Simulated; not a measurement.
This session for an atomisation energy of CH8BPSi, SMILES CBP[SiH3] with the DFT code, driven from Python holds a mistake.

The cells in order, each with its output:

In [1]:
```python
from collections import Counter

import dft as az
```

In [2]:
```python
def single_point(molecule, charge=0, unpaired=0):
    calc = molecule.calculation().functional("pbe0")
    if charge:
        calc = calc.charge(charge)
    if unpaired:
        calc = calc.spin("collinear", total=unpaired)
    report = calc.run(threads=1).report
    if report["published_state_doubts"]:
        print("  doubts:", report["published_state_doubts"])
    return report["free_energy_ev"]
```

In [3]:
```python
GEOMETRY = """
C    -1.54200    0.15890    0.90980
B    -1.11580    0.17410   -0.62140
P     0.23330   -1.03120   -1.30570
Si    1.91810    0.11620   -0.45470
H    -2.62400   -0.07270    0.98750
H    -1.34750    1.15710    1.35290
H    -0.96360   -0.60470    1.46880
H    -1.63090    0.94020   -1.35810
H     0.19160   -1.94870   -0.18070
H     1.66260    0.39250    0.96710
H     3.15560   -0.66720   -0.58260
H     2.06250    1.38540   -1.18290
"""
```

In [4]:
```python
mol = az.Crystal.molecule()
for line in GEOMETRY.strip().splitlines():
    symbol, *xyz = line.split()
    mol = mol.atom(symbol, [float(v) for v in xyz])
```

In [5]:
```python
unpaired = {"C": 2, "B": 1, "P": 3, "Si": 2, "H": 1}
counts = Counter(site.symbol for site in mol.cartesian_sites)
atom_energy = {s: single_point(az.Crystal.molecule().atom(s, (0, 0, 0)), 0, unpaired[s]) for s in counts}
whole = single_point(mol, 0, 0)
for s, e in atom_energy.items():
    print(f"{s:2s} x{counts[s]}  {e:14.5f} eV")
print(f"CH8BPSi: {whole:.5f} eV")
split = sum(counts[s] * e for s, e in atom_energy.items()) - whole
print(f"atomisation energy (no zero-point term): {split:.3f} eV, {split / sum(counts.values()):.3f} eV an atom")
```
```text
Traceback (most recent call last):
  File "<cell 5>", line 3, in <module>
    atom_energy = {s: single_point(az.Crystal.molecule().atom(s, (0, 0, 0)), 0, unpaired[s]) for s in counts}
                      ~~~~~~~~~~~~^^^^^^^^^^^^^^^^^^^^^^^^^^^^^^^^^^^^^^^^^^^^^^^^^^^^^^^^^^
  File "<cell 2>", line 7, in single_point
    report = calc.run(threads=1).report
             ~~~~~~~~^^^^^^^^^^^
  ...
dft.RefusalError: crystal.periodic: [false, false, false] — plane waves serve no molecule in free space; run it in a periodic box (the manual's SCF settings, § Molecules in a box). Leave crystal.periodic out and type crystal.lattice, kpoints, scf.occupations.method, an open shell's moments and, for an ion, output.charged_corrections. Or set basis.gaussian
```

What is wrong, and how is it mended?

The fault: no basis is stated. Mended:

```diff
--- before
+++ after
@@
 def single_point(molecule, charge=0, unpaired=0):
-    calc = molecule.calculation().functional("pbe0")
+    calc = molecule.calculation().basis(gaussian="aug-cc-pVDZ").functional("pbe0")
     if charge:
```

The cells in order, each with its output:

(earlier cells as before)

**Cell 2**
```python
def single_point(molecule, charge=0, unpaired=0):
    calc = molecule.calculation().basis(gaussian="aug-cc-pVDZ").functional("pbe0")
    if charge:
        calc = calc.charge(charge)
    if unpaired:
        calc = calc.spin("collinear", total=unpaired)
    report = calc.run(threads=1).report
    if report["published_state_doubts"]:
        print("  doubts:", report["published_state_doubts"])
    return report["free_energy_ev"]
```

**Cell 3**
```python
GEOMETRY = """
C    -1.54200    0.15890    0.90980
B    -1.11580    0.17410   -0.62140
P     0.23330   -1.03120   -1.30570
Si    1.91810    0.11620   -0.45470
H    -2.62400   -0.07270    0.98750
H    -1.34750    1.15710    1.35290
H    -0.96360   -0.60470    1.46880
H    -1.63090    0.94020   -1.35810
H     0.19160   -1.94870   -0.18070
H     1.66260    0.39250    0.96710
H     3.15560   -0.66720   -0.58260
H     2.06250    1.38540   -1.18290
"""
```

**Cell 4**
```python
mol = az.Crystal.molecule()
for line in GEOMETRY.strip().splitlines():
    symbol, *xyz = line.split()
    mol = mol.atom(symbol, [float(v) for v in xyz])
```

**Cell 5**
```python
unpaired = {"C": 2, "B": 1, "P": 3, "Si": 2, "H": 1}
counts = Counter(site.symbol for site in mol.cartesian_sites)
atom_energy = {s: single_point(az.Crystal.molecule().atom(s, (0, 0, 0)), 0, unpaired[s]) for s in counts}
whole = single_point(mol, 0, 0)
for s, e in atom_energy.items():
    print(f"{s:2s} x{counts[s]}  {e:14.5f} eV")
print(f"CH8BPSi: {whole:.5f} eV")
split = sum(counts[s] * e for s, e in atom_energy.items()) - whole
print(f"atomisation energy (no zero-point term): {split:.3f} eV, {split / sum(counts.values()):.3f} eV an atom")
```
Output:
```text
C  x1     -1028.61138 eV
B  x1      -669.84865 eV
P  x1     -9282.72226 eV
Si x1     -7870.84485 eV
H  x8       -13.62341 eV
CH8BPSi: -19000.67776 eV
atomisation energy (no zero-point term): 39.663 eV, 3.305 eV an atom
```

Total energies depend on the basis set; only differences at equal settings carry meaning. The geometry is a force-field or estimated start, not a minimum of this method, and the basis set is short of its limit. All parts are taken at fixed geometry, without zero-point energy. For Al to Cl the sets with a tight d function, cc-pV(X+d)Z, are usual. It ran for 18 s on 1 thread of Arm Neoverse N1, on a shared host, peak memory 0.41 GiB.
